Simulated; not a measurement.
# ZnCdO2: what a guessed cell relaxes into, part 2 of 3

The task: take a trial cell of ZnCdO2 to zero force and stress.

DFT PBE, scalar-relativistic, plane waves, PAW. Earlier steps stand in the parts before.

## Step 4: Rough relaxation on the coarse mesh

input.yaml reads:

```yaml
crystal:
  lattice:
    - [3.40641161, 0.0, 0.0]
    - [0.0, 3.40641161, 0.0]
    - [0.0, 0.0, 4.84939936]
  atoms:
    - { symbol: Zn, position: [0.5, 0.5, 0.28015066] }
    - { symbol: Cd, position: [0.0, 0.0, 0.27003149] }
    - { symbol: O, position: [0.5, 0.5, 0.62870214] }
    - { symbol: O, position: [0.5, 0.5, 0.90335431] }
basis:
  ecutwfc: 420
kpoints:
  mp_grid: { grid: [6, 6, 4] }
hamiltonian:
  xc: pbe
scf:
  occupations: { method: gaussian, width: 0.1 }
  lower_state_search: "off"
output:
  forces: true
  stress: true
  eigenvalues: true
relax:
  adjacent_minimum: "off"
  f_tol: 0.04
  max_steps: 70
  cell: { stress_tol: 0.4 }
```

Started as:

```console
$ dft run input.yaml --threads 1 --pin off --max-ram 2560MiB --backend cpu --events-out ev --progress --plain --runs-dir out
```

Output:

```text
Warning: RAYON_NUM_THREADS=1 ignored (pool sized by the plan → 1); use --threads N
Engine: dft, x86_64-unknown-linux-gnu
Pseudopotentials: kind: paw
Pseudopotential: Zn, paw, valence charge 12, recommended cutoff 420 eV (normal), Zn.paw
Pseudopotential: Cd, paw, valence charge 20, recommended cutoff 420 eV (normal), Cd.paw
Pseudopotential: O, paw, valence charge 6, recommended cutoff 420 eV (normal), O.paw
Functional definition: PBE
  parameter kappa = 0.804
  parameter beta = 0.06672455060314922
  exchange = pbe_x(kappa = kappa, mu = beta*pi^2/3)
  correlation = pbe_c(beta = beta)
Crystal: 4 atoms, lattice volume = 56.271 Å³
Basis set: ecut = 420 eV, 1085 PW (Γ), exchange–correlation on 48×48×72 points (8 copies of the dense FFT grid, shifted against one another)
Bands: 27, of which v1, the nominal top of the filled ones, is band 22 counted from 1 (21 counted from 0)
Symmetry: 8 space group operations
Space group: P4mm (ITA 99), of the structure as read, at distance tolerance 3.8e-5 Å
k-points: 30 of 144 (time reversal used)
Non-local potential: Zn, projectors of the file, l = 0: 2, l = 1: 2, l = 2: 3, l = 3: 1
Non-local potential: Cd, projectors of the file, l = 0: 3, l = 1: 2, l = 2: 2, l = 3: 1
Non-local potential: O, projectors of the file, l = 0: 2, l = 1: 2, l = 2: 1
PAW form: soft (Blöchl's): semilocal exchange-correlation on the pseudo side does not see the compensation charge
PAW one-centre angular grid: Zn, 590 points (default); XC on 64 Gauss nodes
PAW one-centre angular grid: Cd, 590 points (default); XC on 64 Gauss nodes
PAW one-centre angular grid: O, 110 points (default); XC on 64 Gauss nodes
Initial density: superposition of atomic densities (neutral atoms: chi_scale 0, normalization atom), corrected by the library's trained network
Initial wavefunctions: pseudopotential atomic-orbital guess
Functional: x = pbe(κ = 0.804, μ = 0.2195149727645171), c = pbe(β = 0.06672455060314922)
SCF iter   1: F=—  HF=-12700.846075 eV  |F-HF|=—  |Δ(HF+E_count)|=         —  Δρ=1.82e-2  dr2=2.77e-1  ethr=1.77e-3  ⟨swp⟩=5.5  Hψ=3507  notcnv=0
preconditioner: auto → LDOS  [insulator: Δε(μ)=0.190 eV  Ē_g=13.652 eV  σ=0.100 eV  W_gap=0.64  n_scr=20 (ndim 8)  ℏωp=29.7 eV  f_vac=0.163  D(μ)=0.58/eV (n_scr^D=2)  ε∞_Penn≈5.7  β→1.0]
SCF iter   2: F=—  HF=-12700.814395 eV  |F-HF|=—  |Δ(HF+E_count)|=   3.17e-2  Δρ=1.75e-2  dr2=1.40e-1  ethr=6.29e-4  ⟨swp⟩=2.7  Hψ=1639  notcnv=0  defer=23
SCF iter   3: F=—  HF=-12700.781120 eV  |F-HF|=—  |Δ(HF+E_count)|=   3.33e-2  Δρ=4.46e-3  dr2=7.60e-3  ethr=3.18e-4  ⟨swp⟩=2.2  Hψ=1457  notcnv=0  defer=23
SCF iter   4: F=—  HF=-12700.777685 eV  |F-HF|=—  |Δ(HF+E_count)|=   3.43e-3  Δρ=8.27e-4  dr2=2.73e-4  ethr=1.73e-5  ⟨swp⟩=2.0  Hψ=1435  notcnv=0  defer=23
SCF iter   5: F=—  HF=-12700.777702 eV  |F-HF|=—  |Δ(HF+E_count)|=   1.69e-5  Δρ=2.98e-4  dr2=2.86e-5  ethr=6.20e-7  ⟨swp⟩=2.0  Hψ=1288  notcnv=0  defer=23
SCF iter   6: F=—  HF=-12700.777572 eV  |F-HF|=—  |Δ(HF+E_count)|=   1.30e-4  Δρ=9.97e-5  dr2=2.78e-6  ethr=6.50e-8  ⟨swp⟩=2.0  Hψ=1418  notcnv=0  defer=23
SCF iter   7: F=—  HF=-12700.777573 eV  |F-HF|=—  |Δ(HF+E_count)|=   1.04e-6  Δρ=2.06e-5  dr2=1.29e-7  ethr=6.33e-9  ⟨swp⟩=2.0  Hψ=1210  notcnv=0  defer=23
SCF iter   8: F=-12700.777573 eV  HF=-12700.777573 eV  |F-HF|=3.35e-10  |Δ(HF+E_count)|=   7.66e-8  Δρ=3.44e-6  dr2=3.09e-9  ethr=2.27e-10  ⟨swp⟩=8.0  Hψ=3220  notcnv=0
SCF 1 converged in 8 iterations: F = -12700.777573 eV  dr2 = 3.09e-9
relax step   1: F+E_penalty+E_count = -12700.77757331 eV  Δ(F+E_penalty+E_count) = +0.000e0 eV  max|allowed force component| = 2.468e0 eV/Å  Δτ_max = 0.0000 Å  P = +34.066 GPa  Ω = 56.271 Å³  (8 SCF iters, dr2 threshold 1.00e-7 eV, accepted)
Crystal: 4 atoms, lattice volume = 63.821 Å³
Basis set: ecut = 420 eV, 1245 PW (Γ), exchange–correlation on 48×48×72 points (8 copies of the dense FFT grid, shifted against one another)
Initial density: handed on by an earlier stage of this run
Initial wavefunctions: those handed on with the density
iter 1 solved again at ethr=1.09e-3 eV; its pass at ethr=3.10e-3 eV (dr2=4.79e-1 eV) is discarded
SCF iter   1: F=—  HF=-12701.935674 eV  |F-HF|=—  |Δ(HF+E_count)|=         —  Δρ=1.86e-2  dr2=4.80e-1  ethr=1.09e-3  ⟨swp⟩=1.1  Hψ=4894  notcnv=0
preconditioner: auto → LDOS  [insulator: Δε(μ)=0.196 eV  Ē_g=12.730 eV  σ=0.100 eV  W_gap=0.64  n_scr=20 (ndim 8)  ℏωp=27.9 eV  f_vac=0.197  D(μ)=0.98/eV (n_scr^D=2)  ε∞_Penn≈5.8  β→1.0]
SCF iter   2: F=—  HF=-12701.834978 eV  |F-HF|=—  |Δ(HF+E_count)|=   1.01e-1  Δρ=8.89e-3  dr2=4.82e-2  ethr=1.09e-3  ⟨swp⟩=3.0  Hψ=1491  notcnv=0  defer=2
SCF iter   3: F=—  HF=-12701.825026 eV  |F-HF|=—  |Δ(HF+E_count)|=   9.95e-3  Δρ=2.68e-3  dr2=4.05e-3  ethr=1.09e-4  ⟨swp⟩=2.0  Hψ=1615  notcnv=0  defer=23
SCF iter   4: F=—  HF=-12701.824356 eV  |F-HF|=—  |Δ(HF+E_count)|=   6.70e-4  Δρ=1.13e-3  dr2=5.33e-4  ethr=9.22e-6  ⟨swp⟩=2.0  Hψ=1351  notcnv=0  defer=23
SCF iter   5: F=—  HF=-12701.824149 eV  |F-HF|=—  |Δ(HF+E_count)|=   2.07e-4  Δρ=3.12e-4  dr2=5.40e-5  ethr=1.21e-6  ⟨swp⟩=2.0  Hψ=1305  notcnv=0  defer=23
SCF iter   6: F=—  HF=-12701.824097 eV  |F-HF|=—  |Δ(HF+E_count)|=   5.19e-5  Δρ=1.31e-4  dr2=9.64e-6  ethr=1.23e-7  ⟨swp⟩=2.0  Hψ=1271  notcnv=0  defer=23
SCF iter   7: F=—  HF=-12701.824096 eV  |F-HF|=—  |Δ(HF+E_count)|=   7.32e-7  Δρ=4.79e-5  dr2=1.40e-6  ethr=2.19e-8  ⟨swp⟩=2.2  Hψ=1253  notcnv=0  defer=23
SCF iter   8: F=-12701.824097 eV  HF=-12701.824097 eV  |F-HF|=8.96e-8  |Δ(HF+E_count)|=   1.71e-7  Δρ=1.41e-5  dr2=1.36e-7  ethr=9.09e-10  ⟨swp⟩=8.6  Hψ=3693  notcnv=0
SCF 2 converged in 8 iterations: F = -12701.824097 eV  dr2 = 1.36e-7
relax step   2: F+E_penalty+E_count = -12701.82409653 eV  Δ(F+E_penalty+E_count) = -1.047e0 eV  max|allowed force component| = 1.257e0 eV/Å  Δτ_max = 0.0309 Å  P = +14.344 GPa  Ω = 63.821 Å³  energy of the carried Pulay correction = -2.459e-2 eV  (8 SCF iters, dr2 threshold 4.00e-7 eV, accepted)
Crystal: 4 atoms, lattice volume = 70.313 Å³
Basis set: ecut = 420 eV, 1385 PW (Γ), exchange–correlation on 48×48×72 points (8 copies of the dense FFT grid, shifted against one another)
iter 1 solved again at ethr=9.61e-4 eV; its pass at ethr=3.10e-3 eV (dr2=4.23e-1 eV) is discarded
SCF iter   1: F=—  HF=-12702.281086 eV  |F-HF|=—  |Δ(HF+E_count)|=         —  Δρ=2.31e-2  dr2=4.23e-1  ethr=9.61e-4  ⟨swp⟩=1.0  Hψ=4951  notcnv=0
preconditioner: auto → LDOS  [insulator: Δε(μ)=0.128 eV  Ē_g=12.184 eV  σ=0.100 eV  W_gap=0.63  n_scr=20 (ndim 8)  ℏωp=26.6 eV  f_vac=0.209  D(μ)=1.16/eV (n_scr^D=6)  ε∞_Penn≈5.8  β→1.0]
SCF iter   2: F=—  HF=-12702.217953 eV  |F-HF|=—  |Δ(HF+E_count)|=   6.31e-2  Δρ=1.11e-2  dr2=1.07e-1  ethr=9.61e-4  ⟨swp⟩=2.4  Hψ=1417  notcnv=0
SCF iter   3: F=—  HF=-12702.198849 eV  |F-HF|=—  |Δ(HF+E_count)|=   1.91e-2  Δρ=4.70e-3  dr2=1.75e-2  ethr=2.44e-4  ⟨swp⟩=2.0  Hψ=1633  notcnv=0  defer=22
SCF iter   4: F=—  HF=-12702.196530 eV  |F-HF|=—  |Δ(HF+E_count)|=   2.32e-3  Δρ=2.63e-3  dr2=4.82e-3  ethr=3.97e-5  ⟨swp⟩=2.2  Hψ=1176  notcnv=0  defer=22
SCF iter   5: F=—  HF=-12702.195971 eV  |F-HF|=—  |Δ(HF+E_count)|=   5.59e-4  Δρ=1.66e-3  dr2=2.33e-3  ethr=1.09e-5  ⟨swp⟩=2.0  Hψ=1231  notcnv=0  defer=22
SCF iter   6: F=—  HF=-12702.195665 eV  |F-HF|=—  |Δ(HF+E_count)|=   3.05e-4  Δρ=7.62e-4  dr2=5.20e-4  ethr=5.29e-6  ⟨swp⟩=2.0  Hψ=939  notcnv=0  defer=22
SCF iter   7: F=—  HF=-12702.195603 eV  |F-HF|=—  |Δ(HF+E_count)|=   6.21e-5  Δρ=2.18e-4  dr2=3.18e-5  ethr=1.18e-6  ⟨swp⟩=2.0  Hψ=989  notcnv=0  defer=22
SCF iter   8: F=—  HF=-12702.196033 eV  |F-HF|=—  |Δ(HF+E_count)|=   4.30e-4  Δρ=6.71e-5  dr2=3.77e-6  ethr=7.23e-8  ⟨swp⟩=2.1  Hψ=1305  notcnv=0  defer=22
SCF iter   9: F=—  HF=-12702.196033 eV  |F-HF|=—  |Δ(HF+E_count)|=   3.49e-7  Δρ=2.86e-5  dr2=4.54e-7  ethr=8.57e-9  ⟨swp⟩=2.0  Hψ=1232  notcnv=0  defer=22
SCF iter  10: F=-12702.196033 eV  HF=-12702.196033 eV  |F-HF|=8.41e-9  |Δ(HF+E_count)|=   2.92e-8  Δρ=7.00e-6  dr2=2.11e-8  ethr=9.09e-10  ⟨swp⟩=8.4  Hψ=3627  notcnv=0
SCF 3 converged in 10 iterations: F = -12702.196033 eV  dr2 = 2.11e-8
relax step   3: F+E_penalty+E_count = -12702.19603265 eV  Δ(F+E_penalty+E_count) = -3.719e-1 eV  max|allowed force component| = 7.089e-1 eV/Å  Δτ_max = 0.0852 Å  P = +3.740 GPa  Ω = 70.313 Å³  energy of the carried Pulay correction = -4.340e-2 eV  (10 SCF iters, dr2 threshold 4.00e-7 eV, accepted)
[... from here on, the SCF cycles and remarks between the steps are left out ...]
relax step   4: F+E_penalty+E_count = -12702.32432909 eV  Δ(F+E_penalty+E_count) = -1.283e-1 eV  max|allowed force component| = 6.658e-1 eV/Å  Δτ_max = 0.1946 Å  P = +0.141 GPa  Ω = 72.637 Å³  energy of the carried Pulay correction = -4.968e-2 eV  (9 SCF iters, dr2 threshold 4.00e-7 eV, accepted)
relax step   5: F+E_penalty+E_count = -12702.44272030 eV  Δ(F+E_penalty+E_count) = -1.184e-1 eV  max|allowed force component| = 1.112e0 eV/Å  Δτ_max = 0.1993 Å  P = -1.352 GPa  Ω = 72.977 Å³  energy of the carried Pulay correction = -5.058e-2 eV  (9 SCF iters, dr2 threshold 4.00e-7 eV, accepted)
relax step   6: F+E_penalty+E_count = -12702.56657898 eV  Δ(F+E_penalty+E_count) = -1.239e-1 eV  max|allowed force component| = 1.408e0 eV/Å  Δτ_max = 0.1951 Å  P = -1.584 GPa  Ω = 71.805 Å³  energy of the carried Pulay correction = -4.746e-2 eV  (8 SCF iters, dr2 threshold 4.00e-7 eV, accepted)
relax step   7: F+E_penalty+E_count = -12702.73466104 eV  Δ(F+E_penalty+E_count) = -1.681e-1 eV  max|allowed force component| = 1.995e0 eV/Å  Δτ_max = 0.1915 Å  P = -0.871 GPa  Ω = 68.819 Å³  energy of the carried Pulay correction = -3.924e-2 eV  (8 SCF iters, dr2 threshold 4.00e-7 eV, accepted)
relax step   8: F+E_penalty+E_count = -12703.04619989 eV  Δ(F+E_penalty+E_count) = -3.115e-1 eV  max|allowed force component| = 9.099e-1 eV/Å  Δτ_max = 0.0757 Å  P = -1.536 GPa  Ω = 65.656 Å³  energy of the carried Pulay correction = -3.010e-2 eV  (7 SCF iters, dr2 threshold 4.00e-7 eV, accepted)
relax step   9: F+E_penalty+E_count = -12703.23655302 eV  Δ(F+E_penalty+E_count) = -1.904e-1 eV  max|allowed force component| = 8.049e-1 eV/Å  Δτ_max = 0.0874 Å  P = -1.297 GPa  Ω = 62.033 Å³  energy of the carried Pulay correction = -1.905e-2 eV  (8 SCF iters, dr2 threshold 4.00e-7 eV, accepted)
relax step  10: F+E_penalty+E_count = -12703.26243423 eV  Δ(F+E_penalty+E_count) = -2.588e-2 eV  max|allowed force component| = 5.224e-1 eV/Å  Δτ_max = 0.0386 Å  P = -0.823 GPa  Ω = 61.512 Å³  energy of the carried Pulay correction = -1.740e-2 eV  (7 SCF iters, dr2 threshold 4.00e-7 eV, accepted)
relax step  11: F+E_penalty+E_count = -12703.25315871 eV  Δ(F+E_penalty+E_count) = +9.276e-3 eV  max|allowed force component| = 6.481e-1 eV/Å  Δτ_max = 0.0259 Å  P = +2.790 GPa  Ω = 59.086 Å³  energy of the carried Pulay correction = -9.541e-3 eV  (7 SCF iters, dr2 threshold 4.00e-7 eV, rejected (line search))
relax step  12: F+E_penalty+E_count = -12703.26805799 eV  Δ(F+E_penalty+E_count) = -5.624e-3 eV  max|allowed force component| = 1.483e-1 eV/Å  Δτ_max = 0.0143 Å  P = -0.597 GPa  Ω = 61.096 Å³  energy of the carried Pulay correction = -1.608e-2 eV  (9 SCF iters, accepted)
relax step  13: F+E_penalty+E_count = -12703.26889119 eV  Δ(F+E_penalty+E_count) = -8.332e-4 eV  max|allowed force component| = 8.221e-2 eV/Å  Δτ_max = 0.0093 Å  P = +0.992 GPa  Ω = 60.456 Å³  energy of the carried Pulay correction = -1.402e-2 eV  (6 SCF iters, dr2 threshold 4.00e-7 eV, rejected (line search))
relax step  14: F+E_penalty+E_count = -12703.26994602 eV  Δ(F+E_penalty+E_count) = -1.888e-3 eV  max|allowed force component| = 9.511e-3 eV/Å  Δτ_max = 0.0035 Å  P = -0.004 GPa  Ω = 60.961 Å³  energy of the carried Pulay correction = -1.564e-2 eV  (8 SCF iters, accepted)
relax step  15: F+E_penalty+E_count = -12703.37892499 eV  Δ(F+E_penalty+E_count) = -1.090e-1 eV  max|allowed force component| = 2.239e-1 eV/Å  Δτ_max = 0.0000 Å  P = +2.164 GPa  Ω = 60.961 Å³  stress off target by 5.44e0 GPa  SCF on the basis re-selected at this cell (its energy is not comparable with the rows above)  (8 SCF iters)
relax step  16: F+E_penalty+E_count = -12703.39743925 eV  Δ(F+E_penalty+E_count) = -1.851e-2 eV  max|allowed force component| = 1.167e-1 eV/Å  Δτ_max = 0.0114 Å  P = +1.133 GPa  Ω = 61.602 Å³  energy of the carried Pulay correction = -1.443e-3 eV  (7 SCF iters, dr2 threshold 4.00e-7 eV, accepted)
relax step  17: F+E_penalty+E_count = -12703.41256552 eV  Δ(F+E_penalty+E_count) = -1.513e-2 eV  max|allowed force component| = 2.219e-1 eV/Å  Δτ_max = 0.0193 Å  P = +0.220 GPa  Ω = 61.860 Å³  energy of the carried Pulay correction = -1.142e-3 eV  (7 SCF iters, dr2 threshold 4.00e-7 eV, accepted)
relax step  18: F+E_penalty+E_count = -12703.41634294 eV  Δ(F+E_penalty+E_count) = -3.777e-3 eV  max|allowed force component| = 7.742e-2 eV/Å  Δτ_max = 0.0120 Å  P = +0.099 GPa  Ω = 62.040 Å³  energy of the carried Pulay correction = -1.150e-3 eV  (7 SCF iters, dr2 threshold 4.00e-7 eV, accepted)
relax step  19: F+E_penalty+E_count = -12703.41718648 eV  Δ(F+E_penalty+E_count) = -8.435e-4 eV  max|allowed force component| = 2.156e-2 eV/Å  Δτ_max = 0.0050 Å  P = +0.091 GPa  Ω = 61.977 Å³  energy of the carried Pulay correction = -8.530e-4 eV  (7 SCF iters, dr2 threshold 4.00e-7 eV, accepted)
relax step  20: F+E_penalty+E_count = -12703.41845061 eV  Δ(F+E_penalty+E_count) = -1.264e-3 eV  max|allowed force component| = 2.329e-2 eV/Å  Δτ_max = 0.0000 Å  P = +0.057 GPa  Ω = 61.977 Å³  stress off target by 4.53e-1 GPa  SCF on the basis re-selected at this cell (its energy is not comparable with the rows above)  (6 SCF iters)
relax step  21: F+E_penalty+E_count = -12703.41915176 eV  Δ(F+E_penalty+E_count) = -7.012e-4 eV  max|allowed force component| = 6.683e-3 eV/Å  Δτ_max = 0.0041 Å  P = -0.038 GPa  Ω = 61.966 Å³  energy of the carried Pulay correction = +2.768e-4 eV  (5 SCF iters, dr2 threshold 4.00e-7 eV, accepted)
iter 1 solved again at ethr=1.24e-7 eV; its pass at ethr=3.10e-3 eV (dr2=5.46e-5 eV) is discarded
SCF iter   1: F=—  HF=-12703.419015 eV  |F-HF|=—  |Δ(HF+E_count)|=         —  Δρ=6.93e-5  dr2=3.78e-7  ethr=1.24e-7  ⟨swp⟩=3.3  Hψ=5395  notcnv=0
preconditioner: auto → LDOS  [metal: Δε(μ)=0.075 eV  Ē_g=12.347 eV  σ=0.100 eV  W_gap=0.40  n_scr=16 (ndim 8)  ℏωp=28.3 eV  f_vac=0.103  D(μ)=1.39/eV (n_scr^D=6)  β→1.0]
SCF iter   2: F=—  HF=-12703.418888 eV  |F-HF|=—  |Δ(HF+E_count)|=   1.26e-4  Δρ=1.69e-5  dr2=1.58e-7  ethr=8.59e-10  ⟨swp⟩=2.4  Hψ=1523  notcnv=0
SCF iter   3: F=—  HF=-12703.418888 eV  |F-HF|=—  |Δ(HF+E_count)|=   1.01e-7  Δρ=1.24e-5  dr2=5.99e-8  ethr=3.59e-10  ⟨swp⟩=2.0  Hψ=1299  notcnv=0
SCF iter   4: F=—  HF=-12703.418888 eV  |F-HF|=—  |Δ(HF+E_count)|=   1.47e-8  Δρ=6.31e-6  dr2=1.92e-8  ethr=1.36e-10  ⟨swp⟩=2.1  Hψ=1111  notcnv=0
SCF iter   5: F=—  HF=-12703.418888 eV  |F-HF|=—  |Δ(HF+E_count)|=   3.43e-8  Δρ=3.29e-6  dr2=6.24e-9  ethr=4.37e-11  ⟨swp⟩=2.0  Hψ=1118  notcnv=0
SCF iter   6: F=-12703.418888 eV  HF=-12703.418888 eV  |F-HF|=1.03e-9  |Δ(HF+E_count)|=   2.13e-8  Δρ=1.67e-6  dr2=1.45e-9  ethr=5.82e-12  ⟨swp⟩=4.0  Hψ=2725  notcnv=0
SCF 22 converged in 6 iterations: F = -12703.418888 eV  dr2 = 1.45e-9
relax step  22: F+E_penalty+E_count = -12703.41888844 eV  Δ(F+E_penalty+E_count) = +2.633e-4 eV  max|allowed force component| = 7.159e-3 eV/Å  Δτ_max = 0.0000 Å  P = -0.045 GPa  Ω = 61.966 Å³  stress off target by 7.10e-2 GPa  SCF on the basis re-selected at this cell (its energy is not comparable with the rows above)  (6 SCF iters)
basis re-selected at this cell: Δ(F+E_penalty+E_count) = +2.633e-4 eV, ΔP = -0.006 GPa vs the last step (what re-selecting the basis moved, of the pressure what is left beyond the Pulay correction that the steps carried, after the strain that the cell walked since its last selection, with what the two solves' SCF thresholds leave and, on support functions, any second-order correction that the steps lacked; it is no measure of the basis error at this ecutwfc). This SCF's stress stands 7.10e-2 GPa from its target on what of the cell is left free (relax.cell.stress_tol is 4.00e-1 GPa) and its largest allowed force component is 7.16e-3 eV/Å (relax.f_tol is 4.00e-2 eV/Å): within both
SCF converged after 6 iterations
Free energy (F): -12703.418888 eV
Harris-Foulkes:  -12703.418888 eV  (|F-HF|=1.03e-9)
Internal energy: -12703.411938 eV  (E = F + TS)
E sigma→0 (E₀):  -12703.415413 eV
Entropy (-TS):   -0.006950 eV (-1.738 meV/atom)
Fermi energy:    8.418395 eV
--- Per-component energies (eV) ---
  E_band       = -496.504588
  E_kinetic    = 980.156419
  E_local      = -6248.926523  (includes V_loc(G=0)·N_el)
  E_nonlocal   = 744.906265
  E_hartree    = 2746.190611
  E_xc         = -458.083841
  E_vxc        = -457.293373  (∫ρ·V_xc dr)
  E_paw        = -6226.492753  (= ΣΔE_a)
  E_vpaw       = -1007.733515  (= ΣTr[D̂ρ^β])
  E_aug_tail   = 0.004330  (compensation charges beyond the density's cutoff)
  E_ewald      = -4241.166447
  E_smearing   = -0.006950  (= −TS)
  E_closure    = 0.000000  (closes the sum)
  Σ components = -12703.418888   (vs F -12703.418888, Δ=0.00e0)
--- Forces (eV/Å), atoms counted from 1 ---
  atom   1  Zn    -0.00000000     0.00000000     0.00633427
  atom   2  Cd    -0.00000000     0.00000000    -0.00294157
  atom   3  O      0.00000000    -0.00000000     0.00383177
  atom   4  O      0.00000000     0.00000000    -0.00713716
  max |Σ_I F_I| component: 8.73e-5 eV/Å
--- Stress (GPa, compression-positive) ---
       -0.070999      -0.000000       0.000000
       -0.000000      -0.070999      -0.000000
        0.000000      -0.000000       0.008251
  P = ⅓ Tr σ = -0.0446 GPa (-0.446 kbar)
--- Band table (eV; the first three rows and the last of 30) ---
  k-point 0: bands = ["-94.2574", "-55.3388", "-55.3126", "-55.3126", "-13.9351", "-7.3358", "-1.2482", "-0.7920", "-0.1543", "-0.1543", "0.0789", "0.1134", "1.1788", "1.1984", "1.4422", "1.4422", "1.5314", "3.9813", "3.9813", "4.1811", "8.1701", "8.1701", "8.3590", "11.7360", "14.9896", "16.3965", "16.3965"]
  k-point 1: bands = ["-94.2574", "-55.3388", "-55.3126", "-55.3126", "-13.9320", "-7.3778", "-1.0563", "-0.7919", "-0.1493", "-0.1493", "0.1134", "0.1640", "1.1786", "1.3151", "1.4185", "1.4185", "1.5313", "3.3217", "4.0301", "4.0301", "8.1078", "8.1078", "9.0167", "12.1214", "14.9264", "16.5327", "16.5327"]
  k-point 2: bands = ["-94.2574", "-55.3388", "-55.3126", "-55.3126", "-13.9288", "-7.4187", "-0.8715", "-0.7917", "-0.1442", "-0.1442", "0.1135", "0.2864", "1.1783", "1.3954", "1.3954", "1.5313", "1.7742", "2.2126", "4.0793", "4.0793", "8.0455", "8.0455", "9.4809", "12.8728", "14.7622", "16.6760", "16.6760"]
  k-point 29: bands = ["-94.2559", "-55.3364", "-55.3272", "-55.3272", "-13.6450", "-7.0499", "-0.8857", "-0.6432", "-0.6432", "-0.0189", "0.4156", "0.8668", "1.1376", "1.1376", "1.2252", "1.6314", "2.7814", "3.1512", "3.1512", "6.4863", "6.4863", "9.4435", "10.2745", "10.8546", "10.8546", "13.4666", "14.3002"]
--- Relaxed structure (19 steps of the walk, 17 accepted, 3 SCFs on fresh bases) ---
  F+E_penalty+E_count = -12703.41888844 eV   max|allowed force component| = 7.159e-3 eV/Å   (the final SCF, on the basis selected at the relaxed cell)
  cell:  # Å, volume = 61.9662 Å³
    - [3.1680901360749854, -1.3696203403329752e-33, 8.13212077072704e-34]
    - [-1.3696203403329752e-33, 3.1680901360749854, 0.0]
    - [1.1576963026205282e-33, 0.0, 6.173906604607805]
  atoms:
    - { symbol: Zn, position: [0.5, 0.5, 0.39147740259163416] }
    - { symbol: Cd, position: [2.8269190058145026e-35, -2.0590230357872116e-84, 0.0870488114650041] }
    - { symbol: O, position: [0.5, 0.5, 0.6871804948316392] }
    - { symbol: O, position: [0.5, 0.5, 0.9165318911117224] }
```

Wall time 3.4 min (1 thread of Intel Xeon Platinum 8259CL at 2.50GHz (Skylake/Cascade Lake), shared host); peak memory 0.44 GiB.

The steps of the relaxation:

```csv
step,E - E(step 1) (eV/cell),largest force component (eV/Å),pressure (GPa),volume (Å³)
1,0.0000,2.4684,34.07,56.27
2,-1.0465,1.2573,14.34,63.82
3,-1.4185,0.7089,3.74,70.31
4,-1.5468,0.6658,0.14,72.64
5,-1.6651,1.1121,-1.35,72.98
6,-1.7890,1.4082,-1.58,71.80
7,-1.9571,1.9953,-0.87,68.82
8,-2.2686,0.9099,-1.54,65.66
9,-2.4590,0.8049,-1.30,62.03
10,-2.4849,0.5224,-0.82,61.51
11,-2.4756,0.6481,2.79,59.09
12,-2.4905,0.1483,-0.60,61.10
13,-2.4913,0.0822,0.99,60.46
14,-2.4924,0.0095,0.00,60.96
15,-2.6014,0.2239,2.16,60.96
16,-2.6199,0.1167,1.13,61.60
17,-2.6350,0.2219,0.22,61.86
18,-2.6388,0.0774,0.10,62.04
19,-2.6396,0.0216,0.09,61.98
20,-2.6409,0.0233,0.06,61.98
21,-2.6416,0.0067,-0.04,61.97
22,-2.6413,0.0072,-0.04,61.97
```

Step 1 is the start. Steps 15, 20, 22 each repeat the geometry before them on a plane-wave basis chosen anew, so the energy can jump there without any move. Steps 11, 13 were tried and not accepted. The walk judges its steps with a correction for the finite basis (Pulay term) that this column leaves out, so accepted steps can climb here and lower ones be refused.

|  | before | after | change |
| --- | --- | --- | --- |
| a (Å) | 3.406 | 3.168 | -7.0 % |
| b (Å) | 3.406 | 3.168 | -7.0 % |
| c (Å) | 4.849 | 6.174 | +27.3 % |
| volume (Å³/atom) | 14.07 | 15.49 | +10.1 % |
| shortest distance (Å) | 1.332 | 1.416 | +6.3 % |
| space group (0.01 Å) | P4mm | P4mm | same |

The run keeps the 8 symmetry operations of the start, so it could not have lowered the symmetry.

(Continued in part 3 of 3.)
